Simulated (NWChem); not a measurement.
**One shape, several levels: C2H2BCl2 (SMILES C=[C]B(Cl)Cl)**

Aim: a comparison of 4 runs (UHF/STO-3G, UHF/3-21G, UB3LYP/6-31G*) of C2H2BCl2. 

The results are computed with NWChem 7.3.0.

## 1. The structure to begin with

The species is C2H2BCl2 (7 atoms), meant as a doublet with charge 0. SMILES: `C=[C]B(Cl)Cl`. Geometry: relaxed at GFN2-xTB.

Bond lengths: C1–C2 1.285 Å, C2–B3 1.464 Å, B3–Cl4 1.748 Å, B3–Cl5 1.748 Å, C1–H6 1.084 Å, C1–H7 1.084 Å. Angles: C1–C2–B3 179.9°, C2–B3–Cl4 120.5°, C2–B3–Cl5 120.5°, Cl4–B3–Cl5 119.0°, C2–C1–H6 123.0°, C2–C1–H7 122.9°, H6–C1–H7 114.1°.

## 2. Energy and gradient at UHF/STO-3G (run 1)

File run.py:

```python
from ase import Atoms
from ase.calculators.nwchem import NWChem

atoms = Atoms(['C', 'C', 'B', 'Cl', 'Cl', 'H', 'H'], positions=[
    [0.050530, 0.073190, 1.443860],
    [0.004130, 0.008110, 0.161480],
    [-0.046370, -0.065900, -1.300220],
    [-0.214060, -1.608390, -2.104860],
    [0.062960, 1.386980, -2.265170],
    [0.976610, 0.017950, 2.004660],
    [-0.833790, 0.188060, 2.060260],
])

calc = NWChem(
    label='c2h2bcl2',
    theory='scf',
    memory='2200 mb',
    basis='STO-3G',
    basispar='spherical bse',
    scf={'nopen': '1', 'uhf': None, 'thresh': '1e-08', 'maxiter': '80'},
)
atoms.calc = calc

forces = atoms.get_forces()
print("Total energy (eV):", round(atoms.get_potential_energy(), 6))
print("forces (eV/A):")
for s, f in zip(atoms.symbols, forces):
    print(f"{s:2s} {f[0]:10.5f} {f[1]:10.5f} {f[2]:10.5f}")
```

Launch:

```
$ export ASE_NWCHEM_COMMAND="nwchem PREFIX.nwi > PREFIX.nwo"
$ python run.py
```

Output:

```text
Total energy (eV): -27470.010824
forces (eV/A):
C     0.10228    0.15190    2.99791
C    -0.07544   -0.10845   -2.09838
B     0.01697    0.00956    0.31743
Cl   -0.12192   -1.09411   -0.57351
Cl    0.07502    1.03816   -0.69430
H     0.21366   -0.01867    0.01640
H    -0.21057    0.02155    0.03445
```

The calculator wrote c2h2bcl2.nwi:

```
title "c2h2bcl2"

permanent_dir c2h2bcl2

scratch_dir c2h2bcl2

start c2h2bcl2

geometry units angstrom nocenter noautosym noautoz
  C  5.0529999999999999e-02 7.3190000000000005e-02 1.4438599999999999e+00
  C  4.1300000000000000e-03 8.1099999999999992e-03 1.6148000000000001e-01
  B  -4.6370000000000001e-02 -6.5900000000000000e-02 -1.3002199999999999e+00
  Cl -2.1406000000000000e-01 -1.6083900000000000e+00 -2.1048600000000000e+00
  Cl 6.2960000000000002e-02 1.3869800000000001e+00 -2.2651699999999999e+00
  H  9.7660999999999998e-01 1.7950000000000001e-02 2.0046599999999999e+00
  H  -8.3379000000000003e-01 1.8806000000000000e-01 2.0602600000000000e+00
end

memory 2200 mb

basis spherical bse noprint
   * library STO-3G
end

scf
  nopen 1
  uhf
  thresh 1e-08
  maxiter 80
end

task scf gradient
```

c2h2bcl2.nwo:

```text
Northwest Computational Chemistry Package (NWChem) 7.3.0
             --------------------------------------------------------

           Job information
           ---------------

    nwchem branch   = 7.3.0
    use scalapack   = T
    input           = c2h2bcl2.nwi
    prefix          = c2h2bcl2.
    data base       = c2h2bcl2/c2h2bcl2.db
    status          = startup
    nproc           =        1

           Memory information
           ------------------

[... 5 lines left out ...]
    hardfail = no
[... 41 lines left out ...]
            Nuclear Dipole moment (a.u.)
[... 86 lines left out ...]
 2-e energy   =     602.143653
[... 17 lines left out ...]
  ga_iter_lsolve: convergence stagnant ... aborting solve
[... 13 lines left out ...]
      One electron energy =  -1828.869564498486
[... 9 lines left out ...]
          Final alpha eigenvalues
[... 263 lines left out ...]
                     UHF Final Beta Molecular Orbital Analysis
[... 280 lines left out ...]
                 ----------------------------------------
                 |  Time  |  1-e(secs)   |  2-e(secs)   |
                 ----------------------------------------
                 |  CPU   |       0.00   |       0.22   |
                 ----------------------------------------
                 |  WALL  |       0.00   |       0.22   |
                 ----------------------------------------

 Task  times  cpu:        3.4s     wall:        3.4s
 Total times  cpu:        3.4s     wall:        3.4s
```

Wall time 4.2 s (1 thread of AMD EPYC 9R45 (Zen 5), shared host); peak memory 0.099 GiB.

## 3. Energy and gradient at UHF/3-21G (run 2)

File m1.nw:

```
start m1
memory stack 880 mb heap 220 mb global 1100 mb
charge 0

geometry units angstrom noautosym nocenter noautoz
C        0.050530       0.073190       1.443860
C        0.004130       0.008110       0.161480
B       -0.046370      -0.065900      -1.300220
Cl      -0.214060      -1.608390      -2.104860
Cl       0.062960       1.386980      -2.265170
H        0.976610       0.017950       2.004660
H       -0.833790       0.188060       2.060260
end

basis spherical bse
* library 3-21G
end

scf
doublet
uhf
thresh 1e-08
maxiter 80
print low
end

task scf gradient
```

Launch:

```
$ nwchem m1.nw > m1.out
```

Output:

```text
[...]
  functions       =    57
[...]
  wavefunction    = UHF
[...]
         Total SCF energy =  -1015.623763623330
      One electron energy =  -1834.894106198907
      Two electron energy =    600.904285298902
 Nuclear repulsion energy =    218.366057276676
                       Sz =      0.5000
                 Sz(Sz+1) =      0.7500
                      S^2 =      0.9196
[...]
                         UHF ENERGY GRADIENTS
    atom               coordinates                        gradient
                 x          y          z           x          y          z
   1 C       0.095488   0.138309   2.728500   -0.001128  -0.001745  -0.034556
   2 C       0.007805   0.015326   0.305153    0.000287   0.000471   0.008557
   3 B      -0.087627  -0.124533  -2.457060   -0.000431  -0.000386  -0.009352
   4 Cl     -0.404515  -3.039416  -3.977609    0.002442   0.021785   0.012025
   5 Cl      0.118977   2.621012  -4.280551   -0.001471  -0.020570   0.014401
   6 H       1.845525   0.033921   3.788258    0.001588   0.000090   0.004467
   7 H      -1.575635   0.355382   3.893327   -0.001287   0.000354   0.004459
 Task  times  cpu:        3.7s     wall:        3.7s
 Total times  cpu:        3.7s     wall:        3.7s
```

Run time: 4.2 s. Hardware: 1 thread of AMD EPYC 9R45 (Zen 5), shared host; peak memory 0.099 GiB.

Run 3 isn't shown in full; the table further down has it.

## 4. Energy and forces at UB3LYP/6-31G(d) (spherical functions) (run 4)

File run.py:

```python
from ase import Atoms
from ase.calculators.nwchem import NWChem

molecule = Atoms(['C', 'C', 'B', 'Cl', 'Cl', 'H', 'H'], positions=[
    [0.050530, 0.073190, 1.443860],
    [0.004130, 0.008110, 0.161480],
    [-0.046370, -0.065900, -1.300220],
    [-0.214060, -1.608390, -2.104860],
    [0.062960, 1.386980, -2.265170],
    [0.976610, 0.017950, 2.004660],
    [-0.833790, 0.188060, 2.060260],
])

calc = NWChem(
    label='test',
    theory='dft',
    memory='2200 mb',
    basis='6-31G*',
    basispar='spherical bse',
    dft={'xc': 'b3lyp', 'mult': '2', 'grid': 'xfine', 'convergence': 'energy 1e-08', 'iterations': '100', 'mulliken': None},
)
molecule.calc = calc

forces = molecule.get_forces()
print(f"energy = {molecule.get_potential_energy():.6f} eV")
print("forces (eV/A):")
for s, f in zip(molecule.symbols, forces):
    print(f"{s:2s} {f[0]:10.5f} {f[1]:10.5f} {f[2]:10.5f}")
```

Launch:

```
$ export ASE_NWCHEM_COMMAND="nwchem PREFIX.nwi > PREFIX.nwo"
$ python run.py
```

Output:

```text
energy = -27827.942495 eV
forces (eV/A):
C     0.02432    0.04211    0.83412
C    -0.00509   -0.01291   -0.22245
B    -0.00319   -0.01440   -0.20178
Cl   -0.06587   -0.59315   -0.28277
Cl    0.04119    0.56672   -0.34962
H     0.34710   -0.02659    0.09868
H    -0.33846    0.03816    0.12382
```

The calculator wrote test.nwi:

```
title "test"

permanent_dir test

scratch_dir test

start test

geometry units angstrom nocenter noautosym noautoz
  C  5.0529999999999999e-02 7.3190000000000005e-02 1.4438599999999999e+00
  C  4.1300000000000000e-03 8.1099999999999992e-03 1.6148000000000001e-01
  B  -4.6370000000000001e-02 -6.5900000000000000e-02 -1.3002199999999999e+00
  Cl -2.1406000000000000e-01 -1.6083900000000000e+00 -2.1048600000000000e+00
  Cl 6.2960000000000002e-02 1.3869800000000001e+00 -2.2651699999999999e+00
  H  9.7660999999999998e-01 1.7950000000000001e-02 2.0046599999999999e+00
  H  -8.3379000000000003e-01 1.8806000000000000e-01 2.0602600000000000e+00
end

memory 2200 mb

basis spherical bse noprint
   * library 6-31G*
end

dft
  xc b3lyp
  mult 2
  grid xfine
  convergence energy 1e-08
  iterations 100
  mulliken
end

task dft gradient
```

test.nwo:

```text
Northwest Computational Chemistry Package (NWChem) 7.3.0
             --------------------------------------------------------

           Job information
           ---------------

    nwchem branch   = 7.3.0
    use scalapack   = T
    input           = test.nwi
    prefix          = test.
    data base       = test/test.db
    status          = startup
    nproc           =        1

           Memory information
           ------------------

[... 5 lines left out ...]
    hardfail = no
[... 124 lines left out ...]
          Convergence on energy requested:  1.00D-08
[... 30 lines left out ...]
          total energy or number of iterations.
[... 93 lines left out ...]
      One electron energy =    -1841.918262967664
[... 1309 lines left out ...]
          Convergence on energy requested:  1.00D-08
[... 30 lines left out ...]
          total energy or number of iterations.
[... 38 lines left out ...]
                 ----------------------------------------
                 |  Time  |  1-e(secs)   |  2-e(secs)   |
                 ----------------------------------------
                 |  CPU   |       0.00   |       1.84   |
                 ----------------------------------------
                 |  WALL  |       0.00   |       1.84   |
                 ----------------------------------------

 Task  times  cpu:       28.8s     wall:       28.8s
 Total times  cpu:       28.8s     wall:       28.8s
```

It took 30 s on 1 thread of AMD EPYC 9R45 (Zen 5), shared host; peak memory 0.14 GiB.

## 5. All runs side by side

```
run                                level  Cartesian functions  iteration cap   energy (Eh)   ⟨S²⟩  largest force (eV/Å)  wall time
  1                           UHF/STO-3G                   no             80  -1009.504286  1.044                 3.003      4.2 s
  2                            UHF/3-21G                   no             80  -1015.623764  0.920                 1.780      4.2 s
  3  UB3LYP/6-31G* (Cartesian functions)                  yes            100  -1022.666748  0.756                 0.811       31 s
  4  UB3LYP/6-31G* (spherical functions)                   no            100  -1022.658033  0.756                 0.836       30 s
```

## 6. Results

| quantity | value |
| --- | --- |
| run 4: total energy | -1022.65803 Eh |
| run 4: dipole moment | 2.60 D |
| run 4: HOMO energy (highest over α and β) | -6.79 eV |
| run 4: LUMO energy (lowest over α and β) | -3.80 eV |
| run 4: ⟨S²⟩ | 0.756 |
| run 4: largest force on an atom | 0.836 eV/Å |

In words: In run 1 the basis is minimal, so the values are rough. Spin contamination of the reference: run 1 ⟨S²⟩ = 1.04, run 2 ⟨S²⟩ = 0.92. All runs together took 69 s, the longest 31 s.
